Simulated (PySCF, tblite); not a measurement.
# C6H7N: Lewis adducts, NMR shifts, part 3 of 3

tblite 0.8.0 and PySCF 2.14.0. Atoms count from 0. Earlier steps stand in the parts before.

## (21) NMR shifts: GIAO PBE0/pcSseg-1

The job: settings as JSON, then the geometry in Å.

```
{"job": {"kind": "nmr", "xc": "PBE0", "basis": "pcSseg-1", "pop": false}, "charge": 0, "multiplicity": 1}
N      3.418230     0.707802     0.979891
C      2.312518     0.543178     0.667869
C      0.961838     0.302223     0.284824
C      0.068036     1.251926    -0.046193
C     -1.274495     0.656240    -0.339588
C     -0.973605    -0.846145    -0.485434
C      0.347618    -1.079706     0.266058
H      0.280813     2.323185    -0.056839
H     -1.748029     1.091751    -1.234052
H     -1.962239     0.865986     0.501705
H     -0.830569    -1.083687    -1.551261
H     -1.789826    -1.484682    -0.118971
H      0.188179    -1.427570     1.302387
H      0.996550    -1.824310    -0.219505
```

Method: GIAO PBE0/pcSseg-1 NMR shielding, non-relativistic, gas phase.

Log:

```text
coarse grid: 11920 points
cycle   1  E = -287.1009814949  dE =  9.383e-01  |g| = 4.348e-01  |ddm| = 3.510e+00
cycle   2  E = -286.9793143911  dE =  1.217e-01  |g| = 8.739e-01  |ddm| = 1.217e+00
cycle   3  E = -287.1458818726  dE = -1.666e-01  |g| = 1.324e-01  |ddm| = 8.253e-01
cycle   4  E = -287.1497351884  dE = -3.853e-03  |g| = 4.546e-02  |ddm| = 1.472e-01
cycle   5  E = -287.1502180533  dE = -4.829e-04  |g| = 8.757e-03  |ddm| = 5.690e-02
cycle   6  E = -287.1502360884  dE = -1.804e-05  |g| = 2.704e-03  |ddm| = 1.207e-02
cycle   7  E = -287.1502375067  dE = -1.418e-06  |g| = 1.427e-03  |ddm| = 3.694e-03
final grid: 115848 points
cycle   8  E = -287.1929601137  dE = -2.843e-05  |g| = 7.140e-03  |ddm| = 3.173e-02
cycle   9  E = -287.1929532578  dE =  6.856e-06  |g| = 9.000e-03  |ddm| = 1.506e-02
cycle  10  E = -287.1929731923  dE = -1.993e-05  |g| = 1.099e-03  |ddm| = 8.487e-03
cycle  11  E = -287.1929734459  dE = -2.537e-07  |g| = 4.439e-04  |ddm| = 1.175e-03
cycle  12  E = -287.1929734909  dE = -4.495e-08  |g| = 1.389e-04  |ddm| = 5.106e-04
cycle  13  E = -287.1929734939  dE = -3.074e-09  |g| = 7.244e-05  |ddm| = 1.510e-04
cycle  14  E = -287.1929734951  dE = -1.181e-09  |g| = 1.130e-05  |ddm| = 6.622e-05
cycle  15  E = -287.1929734951  dE = -3.195e-11  |g| = 1.167e-06  |ddm| = 1.347e-05
converged SCF energy = -287.1929734951

GIAO shielding tensors (ppm)
atom      isotropic    diamagn.    paramagn.     s11        s22        s33       span
  0 N      -59.140     340.408    -399.548   -214.631   -188.081    225.292    439.923
  1 C       63.105     256.679    -193.574    -57.115    -49.008    295.437    352.551
  2 C       60.833     260.142    -199.309    -42.680     88.976    136.201    178.881
  3 C       26.008     250.796    -224.787    -93.786     34.037    137.774    231.560
  4 C      147.537     247.250     -99.713    127.281    148.650    166.680     39.398
  5 C      158.438     245.662     -87.224    132.036    170.570    172.708     40.672
  6 C      146.870     243.864     -96.995    121.599    148.753    170.257     48.658
  7 H       24.558      30.433      -5.875     22.510     23.782     27.382      4.872
  8 H       28.792      28.562       0.230     24.585     26.652     35.138     10.553
  9 H       28.726      28.534       0.192     24.823     26.452     34.904     10.081
 10 H       29.433      29.212       0.221     24.225     27.941     36.134     11.909
 11 H       29.345      28.654       0.691     25.019     27.250     35.767     10.749
 12 H       28.765      28.583       0.182     24.544     27.429     34.323      9.779
 13 H       28.848      28.811       0.037     24.587     27.579     34.378      9.791
```

Run time: 9.9 s. Hardware: 1 thread of AMD EPYC 9R14, shared host; peak memory 0.91 GiB.

No reference compound was run at this level, so shieldings alone are listed. Atoms listed in one row are averaged.

```tsv
atoms	environment	σ (ppm)
C3	alkene CH	26.0
C2	fully substituted alkene carbon	60.8
C1	nitrile carbon	63.1
C6	allylic sp3 CH2	146.9
C4	allylic sp3 CH2	147.5
C5	sp3 CH2 in a ring	158.4
H7	hydrogen on an alkene CH	24.56
H8, H9	hydrogen on an allylic sp3 CH2	28.76
H12, H13	hydrogen on an allylic sp3 CH2	28.81
H10, H11	hydrogen on an sp3 CH2 in a ring	29.39
N0	nitrile nitrogen	-59.1
```

Ring of atoms C2, C3, C4, C5, C6: NICS(0) -3.5, NICS(1) -3.4, NICS(1)zz -3.1 ppm (means of both faces).

## (22) NMR shifts (C₆H₈N−): GIAO PBE0/pcSseg-1

The job: settings as JSON, then the geometry in Å.

```
{"job": {"kind": "nmr", "xc": "PBE0", "basis": "pcSseg-1", "pop": false}, "charge": -1, "multiplicity": 1}
N      3.487786     0.598736     0.910308
C      2.342605     0.432614     0.637012
C      1.018732     0.240733     0.319879
C      0.046430     1.349374    -0.004529
C     -1.309078     0.629322     0.004213
C     -0.976497    -0.787406    -0.463016
C      0.340977    -1.105607     0.254373
H      0.206330     1.825120    -1.004736
H     -2.078439     1.124681    -0.616147
H     -1.697527     0.586164     1.038268
H     -0.808408    -0.779900    -1.555567
H     -1.783419    -1.514552    -0.256105
H      0.113104    -1.560659     1.252328
H      0.917540    -1.879503    -0.292532
H      0.051415     2.190585     0.719894
```

Level: GIAO PBE0/pcSseg-1 NMR shielding, non-relativistic, gas phase.

Log:

```text
coarse grid: 12544 points
cycle   1  E = -287.6588851794  dE =  8.294e-01  |g| = 5.764e-01  |ddm| = 3.643e+00
cycle   2  E = -287.5842838866  dE =  7.460e-02  |g| = 8.389e-01  |ddm| = 2.652e+00
cycle   3  E = -287.7518894459  dE = -1.676e-01  |g| = 2.016e-01  |ddm| = 1.624e+00
cycle   4  E = -287.7605802014  dE = -8.691e-03  |g| = 6.300e-02  |ddm| = 2.616e-01
cycle   5  E = -287.7613908264  dE = -8.106e-04  |g| = 2.129e-02  |ddm| = 9.534e-02
cycle   6  E = -287.7615040694  dE = -1.132e-04  |g| = 3.270e-03  |ddm| = 2.764e-02
cycle   7  E = -287.7615068851  dE = -2.816e-06  |g| = 5.423e-04  |ddm| = 5.196e-03
final grid: 121216 points
cycle   8  E = -287.8039836190  dE = -2.890e-05  |g| = 7.301e-03  |ddm| = 3.634e-02
cycle   9  E = -287.8039751748  dE =  8.444e-06  |g| = 9.439e-03  |ddm| = 1.950e-02
cycle  10  E = -287.8039974964  dE = -2.232e-05  |g| = 1.472e-03  |ddm| = 1.046e-02
cycle  11  E = -287.8039979752  dE = -4.788e-07  |g| = 5.309e-04  |ddm| = 2.377e-03
cycle  12  E = -287.8039980328  dE = -5.763e-08  |g| = 1.538e-04  |ddm| = 6.018e-04
cycle  13  E = -287.8039980383  dE = -5.421e-09  |g| = 2.165e-05  |ddm| = 1.914e-04
cycle  14  E = -287.8039980384  dE = -1.189e-10  |g| = 6.574e-06  |ddm| = 5.541e-05
converged SCF energy = -287.8039980384

GIAO shielding tensors (ppm)
atom      isotropic    diamagn.    paramagn.     s11        s22        s33       span
  0 N      -37.619     347.150    -384.769   -207.726      4.986     89.882    297.608
  1 C       40.741     252.470    -211.729    -69.960    -62.636    254.821    324.781
  2 C      171.865     259.462     -87.597    134.206    165.275    216.114     81.908
  3 C      146.735     240.305     -93.570    132.782    142.569    164.855     32.073
  4 C      150.162     245.828     -95.666    129.694    159.269    161.522     31.828
  5 C      150.145     245.583     -95.438    130.327    160.014    160.094     29.767
  6 C      146.255     240.458     -94.203    132.488    142.084    164.192     31.704
  7 H       28.360      28.626      -0.267     23.386     25.996     35.697     12.311
  8 H       30.050      29.381       0.669     26.046     27.466     36.638     10.592
  9 H       30.054      29.842       0.212     26.047     27.982     36.133     10.086
 10 H       30.023      29.932       0.091     26.088     27.857     36.124     10.037
 11 H       30.080      29.487       0.593     26.066     27.462     36.712     10.646
 12 H       28.360      28.724      -0.364     23.351     25.978     35.750     12.399
 13 H       28.905      29.001      -0.096     24.856     26.845     35.013     10.156
 14 H       28.876      28.657       0.219     24.761     26.796     35.070     10.309
```

It took 11 s on 1 thread of AMD EPYC 9R14, shared host; peak memory 0.98 GiB.

No reference compound was run at this level, so shieldings alone are listed. Atoms listed in one row are averaged.

```tsv
atoms	environment	σ (ppm)
C1	carbon bonded to C, N	40.7
C3, C6	carbon bonded to 2 C, 2 H	146.5
C4, C5	carbon bonded to 2 C, 2 H	150.2
C2	carbon bonded to 3 C	171.9
H7, H12, H13, H14	hydrogen on a carbon bonded to 2 C	28.62
H8, H9, H10, H11	hydrogen on a carbon bonded to 2 C	30.05
N0	nitrogen bonded to C	-37.6
```

Ring of atoms C2, C3, C4, C5, C6: NICS(0) -7.9, NICS(1) -3.5, NICS(1)zz -3.6 ppm (means of both faces).

## (23) NMR shifts (C7H10N−): GIAO PBE0/pcSseg-1

The job: settings as JSON, then the geometry in Å.

```
{"job": {"kind": "nmr", "xc": "PBE0", "basis": "pcSseg-1", "pop": false}, "charge": -1, "multiplicity": 1}
N      3.411749     0.506531     1.134926
C      2.313098     0.310414     0.729036
C      1.041617     0.088464     0.246950
C      0.186781     1.170729    -0.375243
C     -1.206276     0.507247    -0.434433
C     -0.934290    -0.997563    -0.466008
C      0.239394    -1.159195     0.502647
H      0.115434     2.086536     0.257560
H     -1.814823     0.860905    -1.286318
H     -1.767746     0.748973     0.485957
H     -0.619069    -1.301961    -1.479704
H     -1.823011    -1.598451    -0.197525
H     -0.163816    -1.250596     1.545736
H      0.797718    -2.097046     0.319370
C      0.673357     1.640177    -1.751336
H      1.720080     1.977711    -1.684944
H      0.644898     0.808997    -2.476524
H      0.064030     2.478064    -2.147052
```

With the program's defaults for keys left out, this is: GIAO PBE0/pcSseg-1 NMR shielding, non-relativistic, gas phase.

Log:

```text
coarse grid: 14864 points
cycle   1  E = -326.9066949625  dE =  9.092e-01  |g| = 6.069e-01  |ddm| = 3.919e+00
cycle   2  E = -326.8259995849  dE =  8.070e-02  |g| = 8.686e-01  |ddm| = 3.001e+00
cycle   3  E = -327.0118424164  dE = -1.858e-01  |g| = 1.872e-01  |ddm| = 1.922e+00
cycle   4  E = -327.0187826064  dE = -6.940e-03  |g| = 7.203e-02  |ddm| = 2.542e-01
cycle   5  E = -327.0198383261  dE = -1.056e-03  |g| = 2.427e-02  |ddm| = 1.035e-01
cycle   6  E = -327.0199817905  dE = -1.435e-04  |g| = 3.620e-03  |ddm| = 2.984e-02
cycle   7  E = -327.0199851686  dE = -3.378e-06  |g| = 7.249e-04  |ddm| = 5.968e-03
final grid: 143168 points
cycle   8  E = -327.0683961636  dE = -3.669e-05  |g| = 7.737e-03  |ddm| = 3.937e-02
cycle   9  E = -327.0683862944  dE =  9.869e-06  |g| = 1.002e-02  |ddm| = 2.159e-02
cycle  10  E = -327.0684116133  dE = -2.532e-05  |g| = 1.811e-03  |ddm| = 1.196e-02
cycle  11  E = -327.0684123373  dE = -7.240e-07  |g| = 5.685e-04  |ddm| = 2.659e-03
cycle  12  E = -327.0684124025  dE = -6.522e-08  |g| = 1.643e-04  |ddm| = 6.381e-04
cycle  13  E = -327.0684124087  dE = -6.206e-09  |g| = 2.621e-05  |ddm| = 2.060e-04
cycle  14  E = -327.0684124089  dE = -1.623e-10  |g| = 9.045e-06  |ddm| = 6.226e-05
converged SCF energy = -327.0684124089

GIAO shielding tensors (ppm)
atom      isotropic    diamagn.    paramagn.     s11        s22        s33       span
  0 N      -39.284     347.373    -386.658   -210.925     -2.540     95.612    306.537
  1 C       41.427     253.515    -212.088    -69.307    -62.998    256.586    325.893
  2 C      158.871     259.281    -100.410    131.112    160.766    184.736     53.624
  3 C      142.885     238.886     -96.001    129.090    139.796    159.770     30.681
  4 C      144.585     246.189    -101.604    120.737    151.347    161.671     40.935
  5 C      154.987     245.389     -90.401    134.368    157.057    173.537     39.169
  6 C      144.888     241.156     -96.268    128.267    143.487    162.910     34.642
  7 H       28.598      30.253      -1.656     24.166     26.868     34.759     10.593
  8 H       30.463      30.778      -0.315     26.472     28.819     36.099      9.627
  9 H       29.974      30.765      -0.791     25.781     27.966     36.175     10.394
 10 H       29.655      30.153      -0.497     25.790     27.606     35.570      9.780
 11 H       30.369      29.723       0.645     26.228     27.242     37.636     11.407
 12 H       28.475      29.055      -0.580     23.494     25.854     36.078     12.584
 13 H       28.906      29.267      -0.361     24.770     26.698     35.250     10.479
 14 C      156.345     246.607     -90.262    137.375    148.117    183.542     46.167
 15 H       30.238      29.638       0.600     25.762     29.334     35.617      9.855
 16 H       30.931      30.194       0.737     28.023     30.264     34.507      6.484
 17 H       30.637      29.531       1.105     26.260     27.617     38.033     11.772
```

Wall time 17 s (1 thread of AMD EPYC 9R14, shared host); peak memory 1.1 GiB.

No reference compound was run at this level, so shieldings alone are listed. Atoms listed in one row are averaged.

```tsv
atoms	environment	σ (ppm)
C1	carbon bonded to C, N	41.4
C3	carbon bonded to 3 C, H	142.9
C4	carbon bonded to 2 C, 2 H	144.6
C6	carbon bonded to 2 C, 2 H	144.9
C5	carbon bonded to 2 C, 2 H	155.0
C14	carbon bonded to C, 3 H	156.3
C2	carbon bonded to 3 C	158.9
H12	hydrogen on a carbon bonded to 2 C	28.48
H7	hydrogen on a carbon bonded to 3 C	28.60
H13	hydrogen on a carbon bonded to 2 C	28.91
H10	hydrogen on a carbon bonded to 2 C	29.66
H9	hydrogen on a carbon bonded to 2 C	29.97
H11	hydrogen on a carbon bonded to 2 C	30.37
H8	hydrogen on a carbon bonded to 2 C	30.46
H15, H16, H17	hydrogen on a carbon bonded to C	30.60
N0	nitrogen bonded to C	-39.3
```

Ring of atoms C2, C3, C4, C5, C6: NICS(0) -7.9, NICS(1) -3.9, NICS(1)zz -3.4 ppm (means of both faces).

## (24) Spectra of the species

The job: settings as JSON, then the geometry in Å.

```
{"job": {"kind": "la", "atoms": [3], "partners": ["H-", "CH3-"], "geom": {"xc": "PBE0", "basis": "ma-def2-SVP", "d3": "d3bj", "grid": 1}, "hess": 1, "level": {"xc": "wB97X", "basis": "ma-def2-SVP", "d3": "d3bj", "solvents": ["dichloromethane"]}, "spectra": true}, "charge": 0, "multiplicity": 1}
N      3.418230     0.707802     0.979891
C      2.312518     0.543178     0.667869
C      0.961838     0.302223     0.284824
C      0.068036     1.251926    -0.046193
C     -1.274495     0.656240    -0.339588
C     -0.973605    -0.846145    -0.485434
C      0.347618    -1.079706     0.266058
H      0.280813     2.323185    -0.056839
H     -1.748029     1.091751    -1.234052
H     -1.962239     0.865986     0.501705
H     -0.830569    -1.083687    -1.551261
H     -1.789826    -1.484682    -0.118971
H      0.188179    -1.427570     1.302387
H      0.996550    -1.824310    -0.219505
```

Log:

```text
nmr N#CC1=CCCC1 +0: GIAO PBE0/pcSseg-1 NMR shielding, non-relativistic, gas phase
nmr [N-]=C=C1CCCC1 -1: GIAO PBE0/pcSseg-1 NMR shielding, non-relativistic, gas phase
nmr C[C@H]1CCCC1=C=[N-] -1: GIAO PBE0/pcSseg-1 NMR shielding, non-relativistic, gas phase
```

Run time: 38 s. Hardware: 1 thread of AMD EPYC 9R14, shared host; peak memory 1.1 GiB.

This step only lists the spectra that were run on the species above.

## (25) Summary of results

The summary covers parts 1 to 3.

| quantity | value |
| --- | --- |
| strongest single infrared mode (GFN2-xTB) | 2366 cm⁻¹, 231 km/mol |
| zero-point energy (GFN2-xTB) | 71.2 kcal/mol |
| point group | C1 |
| rotational constants (main isotopes) | 7.22, 1.81, 1.50 GHz |
| binding enthalpy (−ΔH), H- (wB97X-D3(BJ)/ma-def2-SVP) | 203.3 kJ/mol |
| binding enthalpy (−ΔH), CH3- (wB97X-D3(BJ)/ma-def2-SVP) | 273.3 kJ/mol |
| shieldings of C, H (PBE0/pcSseg-1, a mean where the table joins atoms) | C3 26.0, C2 60.8, C1 63.1, C6 146.9, C4 147.5, C5 158.4, H7 24.6, H8 28.8 ppm and more |

In words: All 36 modes are real, so the xTB geometry is a minimum. The strongest single mode, at 2366 cm⁻¹, moves mainly C1 and N0. Unscaled tight-binding wavenumbers are off by several per cent, some by more. Its intensities can rank the bands wrongly. The optimisation took 3 steps and gained 0.050 eV; among the close pairs (by a distance rule), C1–C2 changed most, from 1.404 to 1.424 Å (PBE0/ma-def2-SVP). At wB97X-D3(BJ)/ma-def2-SVP the binding enthalpy (−ΔH) runs from 203.3 kJ/mol (H-) to 273.3 kJ/mol (CH3-). At PBE0/pcSseg-1: Shielding is most anisotropic at N0 (span 440 ppm, paramagnetic term -400 ppm).
